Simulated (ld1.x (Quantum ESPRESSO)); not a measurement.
# An RRKJ potential for Ru, from input to tests, part 2 of 2

Do these settings give a usable potential? It is generated, then checked for transferability, scattering, ghosts and hardness.

ld1.x (Quantum ESPRESSO) 7.5; PBE, scalar-relativistic. The steps go on from the part before.

## 3. Configuration tests

File Ru.test.in:

```
 &input
   title='Ru', zed=44., rel=1, dft='PBE', iswitch=2,
   config='[Kr] 4d7 4f-2 5s1 5p0'
 /
 &test
   file_pseudo='Ru.UPF', nconf=8,
   configts(1)='4s2 4p6 4d7 5s1 5p0',
   configts(2)='4s2 4p6 4d7 5s0 5p0',
   configts(3)='4s2 4p6 4d6 5s0 5p0',
   configts(4)='4s2 4p6 4d5 5s0 5p0',
   configts(5)='4s2 4p6 4d6 5s1 5p1',
   configts(6)='4s1 4p6 4d7 5s1 5p0',
   configts(7)='4s2 4p6 4d7 5s0.5 5p0',
   configts(8)='4s2 4p6 4d6 5s2 5p0'
 /
```

Started as:

```console
$ ld1.x < Ru.test.in > Ru.test.out
```

Ru.test.out, the pseudopotential blocks, each with the warnings that came before it:

```text
     Warning: n=1, l=0 expected 0 nodes, found 1
     ---------------------- Testing the pseudopotential ----------------------

     Ru
     scalar relativistic calculation

     atomic number is 44.00   valence charge is 16.00
     dft =PBE   lsd =0 sic =0 latt =0  beta=0.20 tr2=1.0E-14
     mesh =1233 r(mesh) = 101.06970 xmin = -7.00 dx = 0.01250

     n l     nl             e AE (Ry)        e PS (Ry)    De AE-PS (Ry)
     1 0     4S   1( 2.00)       -5.61314       -5.61808        0.00494
     2 1     4P   1( 6.00)       -3.41149       -3.41583        0.00433
     3 2     4D   1( 7.00)       -0.38235       -0.38553        0.00318
     2 0     5S   1( 1.00)       -0.31159       -0.42450        0.11292  !
     3 1     5P   1( 0.00)       -0.06706       -0.06982        0.00276

     eps = 2.6E-15  iter = 25

     Etot =   -9061.510603 Ry,   -4530.755302 Ha, -123288.132501 eV
     Etotps =  -196.855202 Ry,     -98.427601 Ha,   -2678.351463 eV

     Ekin =      64.788824 Ry,      32.394412 Ha,     881.496863 eV
     Encl =    -422.964203 Ry,    -211.482102 Ha,   -5754.721149 eV
     Ehrt =     163.530851 Ry,      81.765425 Ha,    2224.950570 eV
     Ecxc =     -25.784500 Ry,     -12.892250 Ha,    -350.815996 eV
     (Ecc =      -3.676558 Ry,      -1.838279 Ha,     -50.022115 eV)
     Epseu=      23.573827 Ry,      11.786913 Ha,     320.738250 eV

     ---------------------- End of pseudopotential test ----------------------

     Warning: n=2, l=0 expected 1 nodes, found 2
     ---------------------- Testing the pseudopotential ----------------------

     Ru
     scalar relativistic calculation

     atomic number is 44.00   valence charge is 16.00
     dft =PBE   lsd =0 sic =0 latt =0  beta=0.20 tr2=1.0E-14
     mesh =1233 r(mesh) = 101.06970 xmin = -7.00 dx = 0.01250

     n l     nl             e AE (Ry)        e PS (Ry)    De AE-PS (Ry)
     1 0     4S   1( 2.00)       -6.15718       -6.27966        0.12248  !
     2 1     4P   1( 6.00)       -3.95809       -4.06420        0.10611  !
     3 2     4D   1( 7.00)       -0.92189       -1.00360        0.08171  !
     2 0     5S   1( 0.00)       -0.77142       -0.98705        0.21563  !
     3 1     5P   1( 0.00)       -0.44984       -0.49920        0.04936  !

     eps = 9.5E-15  iter = 17

     Etot =   -9060.974636 Ry,   -4530.487318 Ha, -123280.840289 eV
     Etotps =  -196.158177 Ry,     -98.079089 Ha,   -2668.867960 eV
     dEtot_ae =       0.535968 Ry
     dEtot_ps =       0.697025 Ry,   Delta E=      -0.161057 Ry

     Ekin =      64.997447 Ry,      32.498723 Ha,     884.335316 eV
     Encl =    -411.838630 Ry,    -205.919315 Ha,   -5603.350018 eV
     Ehrt =     153.642893 Ry,      76.821447 Ha,    2090.418056 eV
     Ecxc =     -25.312308 Ry,     -12.656154 Ha,    -344.391500 eV
     (Ecc =      -3.676558 Ry,      -1.838279 Ha,     -50.022115 eV)
     Epseu=      22.352421 Ry,      11.176211 Ha,     304.120186 eV

     ---------------------- End of pseudopotential test ----------------------

     ---------------------- Testing the pseudopotential ----------------------

     Ru
     scalar relativistic calculation

     atomic number is 44.00   valence charge is 16.00
     dft =PBE   lsd =0 sic =0 latt =0  beta=0.20 tr2=1.0E-14
     mesh =1233 r(mesh) = 101.06970 xmin = -7.00 dx = 0.01250

     n l     nl             e AE (Ry)        e PS (Ry)    De AE-PS (Ry)
     1 0     4S   1( 2.00)       -7.09306       -7.23690        0.14384  !
     2 1     4P   1( 6.00)       -4.88131       -5.00902        0.12771  !
     3 2     4D   1( 6.00)       -1.77401       -1.87738        0.10337  !
     2 0     5S   1( 0.00)       -1.40128       -1.72349        0.32221  !
     3 1     5P   1( 0.00)       -0.98924       -1.06403        0.07479  !

     eps = 4.8E-15  iter = 12

     Etot =   -9059.637961 Ry,   -4529.818980 Ha, -123262.653900 eV
     Etotps =  -194.728266 Ry,     -97.364133 Ha,   -2649.413027 eV
     dEtot_ae =       1.872643 Ry
     dEtot_ps =       2.126936 Ry,   Delta E=      -0.254293 Ry

     Ekin =      63.208092 Ry,      31.604046 Ha,     859.989902 eV
     Encl =    -396.206679 Ry,    -198.103340 Ha,   -5390.666489 eV
     Ehrt =     140.138856 Ry,      70.069428 Ha,    1906.686263 eV
     Ecxc =     -24.429848 Ry,     -12.214924 Ha,    -332.385009 eV
     (Ecc =      -3.676558 Ry,      -1.838279 Ha,     -50.022115 eV)
     Epseu=      22.561313 Ry,      11.280657 Ha,     306.962306 eV

     ---------------------- End of pseudopotential test ----------------------

     ---------------------- Testing the pseudopotential ----------------------

     Ru
     scalar relativistic calculation

     atomic number is 44.00   valence charge is 16.00
     dft =PBE   lsd =0 sic =0 latt =0  beta=0.20 tr2=1.0E-14
     mesh =1233 r(mesh) = 101.06970 xmin = -7.00 dx = 0.01250

     n l     nl             e AE (Ry)        e PS (Ry)    De AE-PS (Ry)
     1 0     4S   1( 2.00)       -8.16389       -8.32099        0.15710  !
     2 1     4P   1( 6.00)       -5.93311       -6.07458        0.14147  !
     3 2     4D   1( 5.00)       -2.74533       -2.86295        0.11762  !
     2 0     5S   1( 0.00)       -2.11289       -2.57337        0.46047  !
     3 1     5P   1( 0.00)       -1.61922       -1.71860        0.09938  !

     eps = 8.3E-15  iter = 18

     Etot =   -9057.387242 Ry,   -4528.693621 Ha, -123232.031306 eV
     Etotps =  -192.366329 Ry,     -96.183165 Ha,   -2617.277244 eV
     dEtot_ae =       4.123362 Ry
     dEtot_ps =       4.488872 Ry,   Delta E=      -0.365511 Ry

     Ekin =      60.607832 Ry,      30.303916 Ha,     824.611564 eV
     Encl =    -378.312290 Ry,    -189.156145 Ha,   -5147.200928 eV
     Ehrt =     125.860094 Ry,      62.930047 Ha,    1712.413813 eV
     Ecxc =     -23.391064 Ry,     -11.695532 Ha,    -318.251637 eV
     (Ecc =      -3.676558 Ry,      -1.838279 Ha,     -50.022115 eV)
     Epseu=      22.869099 Ry,      11.434550 Ha,     311.149945 eV

     ---------------------- End of pseudopotential test ----------------------

     ---------------------- Testing the pseudopotential ----------------------

     Ru
     scalar relativistic calculation

     atomic number is 44.00   valence charge is 16.00
     dft =PBE   lsd =0 sic =0 latt =0  beta=0.20 tr2=1.0E-14
     mesh =1233 r(mesh) = 101.06970 xmin = -7.00 dx = 0.01250

     n l     nl             e AE (Ry)        e PS (Ry)    De AE-PS (Ry)
     1 0     4S   1( 2.00)       -5.97341       -5.95558       -0.01783  !
     2 1     4P   1( 6.00)       -3.76083       -3.74881       -0.01202  !
     3 2     4D   1( 6.00)       -0.67286       -0.66760       -0.00527  !
     2 0     5S   1( 1.00)       -0.45387       -0.60238        0.14850  !
     3 1     5P   1( 1.00)       -0.15422       -0.15608        0.00187

     eps = 6.4E-15  iter = 21

     Etot =   -9061.095102 Ry,   -4530.547551 Ha, -123282.479317 eV
     Etotps =  -196.442587 Ry,     -98.221294 Ha,   -2672.737561 eV
     dEtot_ae =       0.415501 Ry
     dEtot_ps =       0.412614 Ry,   Delta E=       0.002887 Ry

     Ekin =      63.667689 Ry,      31.833844 Ha,     866.243038 eV
     Encl =    -417.533845 Ry,    -208.766922 Ha,   -5680.837360 eV
     Ehrt =     158.645146 Ry,      79.322573 Ha,    2158.477167 eV
     Ecxc =     -25.350328 Ry,     -12.675164 Ha,    -344.908777 eV
     (Ecc =      -3.676558 Ry,      -1.838279 Ha,     -50.022115 eV)
     Epseu=      24.128750 Ry,      12.064375 Ha,     328.288371 eV

     ---------------------- End of pseudopotential test ----------------------

     ---------------------- Testing the pseudopotential ----------------------

     Ru
     scalar relativistic calculation

     atomic number is 44.00   valence charge is 16.00
     dft =PBE   lsd =0 sic =0 latt =0  beta=0.20 tr2=1.0E-14
     mesh =1233 r(mesh) = 101.06970 xmin = -7.00 dx = 0.01250

     n l     nl             e AE (Ry)        e PS (Ry)    De AE-PS (Ry)
     1 0     4S   1( 1.00)       -6.58167       -6.59212        0.01045  !
     2 1     4P   1( 6.00)       -4.35220       -4.34854       -0.00366
     3 2     4D   1( 7.00)       -1.21249       -1.20202       -0.01047  !
     2 0     5S   1( 1.00)       -0.87666       -1.10465        0.22799  !
     3 1     5P   1( 0.00)       -0.51895       -0.53628        0.01733  !

     eps = 8.6E-15  iter = 16

     Etot =   -9055.433017 Ry,   -4527.716508 Ha, -123205.442725 eV
     Etotps =  -190.765476 Ry,     -95.382738 Ha,   -2595.496518 eV
     dEtot_ae =       6.077586 Ry
     dEtot_ps =       6.089726 Ry,   Delta E=      -0.012140 Ry

     Ekin =      68.939025 Ry,      34.469512 Ha,     937.963215 eV
     Encl =    -405.687949 Ry,    -202.843974 Ha,   -5519.665733 eV
     Ehrt =     149.868428 Ry,      74.934214 Ha,    2039.063847 eV
     Ecxc =     -24.807064 Ry,     -12.403532 Ha,    -337.517301 eV
     (Ecc =      -3.676558 Ry,      -1.838279 Ha,     -50.022115 eV)
     Epseu=      20.922084 Ry,      10.461042 Ha,     284.659454 eV

     ---------------------- End of pseudopotential test ----------------------

     ---------------------- Testing the pseudopotential ----------------------

     Ru
     scalar relativistic calculation

     atomic number is 44.00   valence charge is 16.00
     dft =PBE   lsd =0 sic =0 latt =0  beta=0.20 tr2=1.0E-14
     mesh =1233 r(mesh) = 101.06970 xmin = -7.00 dx = 0.01250

     n l     nl             e AE (Ry)        e PS (Ry)    De AE-PS (Ry)
     1 0     4S   1( 2.00)       -5.87273       -5.93004        0.05730  !
     2 1     4P   1( 6.00)       -3.67244       -3.72265        0.05021  !
     3 2     4D   1( 7.00)       -0.64088       -0.68011        0.03922  !
     2 0     5S   1( 0.50)       -0.53337       -0.69269        0.15932  !
     3 1     5P   1( 0.00)       -0.24815       -0.27136        0.02321  !

     eps = 6.8E-15  iter = 17

     Etot =   -9061.300168 Ry,   -4530.650084 Ha, -123285.269375 eV
     Etotps =  -196.576980 Ry,     -98.288490 Ha,   -2674.566065 eV
     dEtot_ae =       0.210436 Ry
     dEtot_ps =       0.278222 Ry,   Delta E=      -0.067786 Ry

     Ekin =      64.933430 Ry,      32.466715 Ha,     883.464327 eV
     Encl =    -417.757852 Ry,    -208.878926 Ha,   -5683.885128 eV
     Ehrt =     158.767559 Ry,      79.383779 Ha,    2160.142681 eV
     Ecxc =     -25.563439 Ry,     -12.781719 Ha,    -347.808305 eV
     (Ecc =      -3.676558 Ry,      -1.838279 Ha,     -50.022115 eV)
     Epseu=      23.043322 Ry,      11.521661 Ha,     313.520361 eV

     ---------------------- End of pseudopotential test ----------------------

     ---------------------- Testing the pseudopotential ----------------------

     Ru
     scalar relativistic calculation

     atomic number is 44.00   valence charge is 16.00
     dft =PBE   lsd =0 sic =0 latt =0  beta=0.20 tr2=1.0E-14
     mesh =1233 r(mesh) = 101.06970 xmin = -7.00 dx = 0.01250

     n l     nl             e AE (Ry)        e PS (Ry)    De AE-PS (Ry)
     1 0     4S   1( 2.00)       -5.85824       -5.75932       -0.09893  !
     2 1     4P   1( 6.00)       -3.64532       -3.56449       -0.08082  !
     3 2     4D   1( 6.00)       -0.56373       -0.50842       -0.05532  !
     2 0     5S   1( 2.00)       -0.38127       -0.47615        0.09488  !
     3 1     5P   1( 0.00)       -0.09996       -0.08789       -0.01207  !

     eps = 9.8E-15  iter = 16

     Etot =   -9061.385604 Ry,   -4530.692802 Ha, -123286.431803 eV
     Etotps =  -196.859435 Ry,     -98.429718 Ha,   -2678.409064 eV
     dEtot_ae =       0.124999 Ry
     dEtot_ps =      -0.004234 Ry,   Delta E=       0.129233 Ry

     Ekin =      63.391861 Ry,      31.695931 Ha,     862.490214 eV
     Encl =    -421.166159 Ry,    -210.583080 Ha,   -5730.257518 eV
     Ehrt =     161.364756 Ry,      80.682378 Ha,    2195.479347 eV
     Ecxc =     -25.563826 Ry,     -12.781913 Ha,    -347.813571 eV
     (Ecc =      -3.676558 Ry,      -1.838279 Ha,     -50.022115 eV)
     Epseu=      25.113933 Ry,      12.556966 Ha,     341.692464 eV

     ---------------------- End of pseudopotential test ----------------------
```

Energies count from the reference configuration 4s2 4p6 4d7 5s1 5p0; the error is all-electron less pseudo. A star marks tests that logged a warning.

```csv
valence configuration,charge,ΔE all-electron (eV),error AE − PS (meV)
4s2 4p6 4d7 5s0 5p0 *,+1,7.292,-2191
4s2 4p6 4d6 5s0 5p0,+2,25.479,-3460
4s2 4p6 4d5 5s0 5p0,+3,56.101,-4973
4s2 4p6 4d6 5s1 5p1,0,5.653,+39
4s1 4p6 4d7 5s1 5p0,+1,82.690,-165
4s2 4p6 4d7 5s0.5 5p0,+0.5,2.863,-922
4s2 4p6 4d6 5s2 5p0,0,1.701,+1758
```

## 4. Logarithmic derivatives

Taken from the files of the generation run. The phase is arctan(r·u′/u) with u = r·R, unwrapped, with energies in Ry. A pole is an energy at which the radial function vanishes at the test radius. The pseudo phase is shifted by a multiple of π to meet the all-electron one at the reference energy. Levels narrower than the energy grid can be missing from the poles. The last column is the largest difference on the grid between −1 and +1 Ry.

| channel | radius (bohr) | reference (Ry) | poles AE | poles PS | window around the reference with phases within 0.05 rad (Ry) | largest difference near zero (rad) |
| --- | --- | --- | --- | --- | --- | --- |
| s | 2.06 | -5.61 | -5.43 | -5.43, 1.71 | -5.7 to -1.6 | 1.402 |
| p | 2.06 | -3.41 | -3.05 | -3.06 | below 1.1 | 0.036 |
| d | 2.06 | -0.38 | 0.70 | 0.71 | below 4.1 | 0.010 |
| f | 2.06 | 0.05 | 4.69 | 4.93 | the whole range | 0.001 |

Phases (rad) along the scan:

```csv
E (Ry),s AE,s PS,d AE,d PS
-8.00,1.361,1.361,1.396,1.396
-7.52,1.346,1.345,1.390,1.390
-7.04,1.323,1.322,1.384,1.384
-6.56,1.280,1.278,1.376,1.376
-6.08,1.127,1.121,1.368,1.368
-5.60,-1.371,-1.382,1.359,1.359
-5.12,-1.679,-1.682,1.347,1.347
-4.64,-1.740,-1.743,1.334,1.334
-4.16,-1.774,-1.778,1.318,1.318
-3.68,-1.802,-1.807,1.298,1.298
-3.20,-1.829,-1.837,1.272,1.272
-2.72,-1.859,-1.872,1.236,1.236
-2.24,-1.895,-1.916,1.181,1.181
-1.76,-1.939,-1.978,1.087,1.087
-1.28,-1.999,-2.074,0.881,0.880
-0.80,-2.085,-2.250,0.210,0.202
-0.32,-2.218,-2.657,-0.986,-0.992
0.16,-2.443,-3.556,-1.402,-1.403
0.64,-2.845,-4.247,-1.557,-1.556
1.12,-3.425,-4.534,-1.644,-1.642
1.60,-3.913,-4.686,-1.707,-1.705
2.08,-4.197,-4.797,-1.764,-1.759
2.56,-4.360,-4.907,-1.823,-1.815
3.04,-4.461,-5.052,-1.893,-1.881
3.52,-4.530,-5.317,-1.990,-1.968
4.00,-4.580,-5.955,-2.139,-2.095
4.48,-4.618,-6.888,-2.404,-2.310
4.96,-4.649,-7.335,-2.908,-2.707
```

## 5. Plane-wave convergence, by spherical Bessel functions

A separate test, outside the generator: the pseudo-atom's Hamiltonian at the reference potential is diagonalised in spherical Bessel functions j_l(qr) that vanish at 20 bohr, with q² up to the cutoff.

All-electron valence levels (Ry): 4s -5.6131, 5s -0.3116, 4p -3.4115, 5p -0.0671, 4d -0.3824. The lowest levels of each channel (Ry) by cutoff; the last column sums, over occupied levels, occupation times the distance from the level at 400 Ry. A positive value at high cutoff is not a bound level.

```csv
cutoff (Ry),s #1,s #2,p #1,p #2,d #1,f #1,Σ f·Δε (mRy)
8,-5.5168,-0.3172,-2.3378,-0.0313,0.0408,0.1084,9707.5
12,-5.5887,-0.3589,-2.9801,-0.0497,-0.0203,0.1084,5240.9
18,-5.5928,-0.3783,-3.3318,-0.0638,-0.1977,0.1084,1860.8
21,-5.5983,-0.3824,-3.3790,-0.0665,-0.2631,0.1084,1104.7
30,-5.6103,-0.3919,-3.4110,-0.0692,-0.3589,0.1084,208.5
40,-5.6130,-0.4064,-3.4115,-0.0695,-0.3821,0.1084,23.4
50,-5.6131,-0.4169,-3.4116,-0.0696,-0.3829,0.1084,6.9
55,-5.6131,-0.4194,-3.4116,-0.0696,-0.3829,0.1084,4.2
70,-5.6132,-0.4227,-3.4116,-0.0697,-0.3829,0.1084,0.7
90,-5.6132,-0.4232,-3.4116,-0.0697,-0.3829,0.1084,0.2
400,-5.6132,-0.4232,-3.4116,-0.0697,-0.3829,0.1084,0.0
```

The sum stays within 10 mRy from 50 Ry and within 1 mRy from 70 Ry. The sum leaves out empty levels, which can need more. Ghost test: no level below the all-electron spectrum of its channel (s, p, d, f tested).

## 6. Results

This closing draws on all 2 parts.

| quantity | value |
| --- | --- |
| cutoffs for 10 and 1 mRy, occupied levels | 50 Ry and 70 Ry |
| bound ghosts | none found |
| largest miss of a reference level | 1536 meV (5s) |
| largest test error (AE − PS) | -4973 meV, for 4s2 4p6 4d5 5s0 5p0 |
| largest phase difference near zero energy, channels read | 1.402 rad |

What this shows: Already in the reference configuration the 5s level is off by 1536 meV; it has no partial wave or projector of its own. The worst unpolarised test, 4s2 4p6 4d5 5s0 5p0, is off by 4973 meV on 56.1 eV; by total energies transferability rates as poor. That test lies far up in energy; among those under 40 eV, nearer to bonding, the largest error is 3460 meV. It counts as of middling hardness, with 50 Ry needed at the looser tolerance. The slowest occupied level is 5s: taken alone it needs 70 Ry to come within 1 mRy, against 40 Ry for 4d. It is free of bound ghosts as far as tested. Near zero energy the largest phase difference among the channels read is 1.40 rad, in the s channel. The pseudo curves have a pole with no partner nearby in the atom's: s at 1.71 Ry. At positive energy that is a spurious or a displaced resonance.

Time and hardware: the run behind this took 1.4 s of wall time on one thread (processor not recorded).
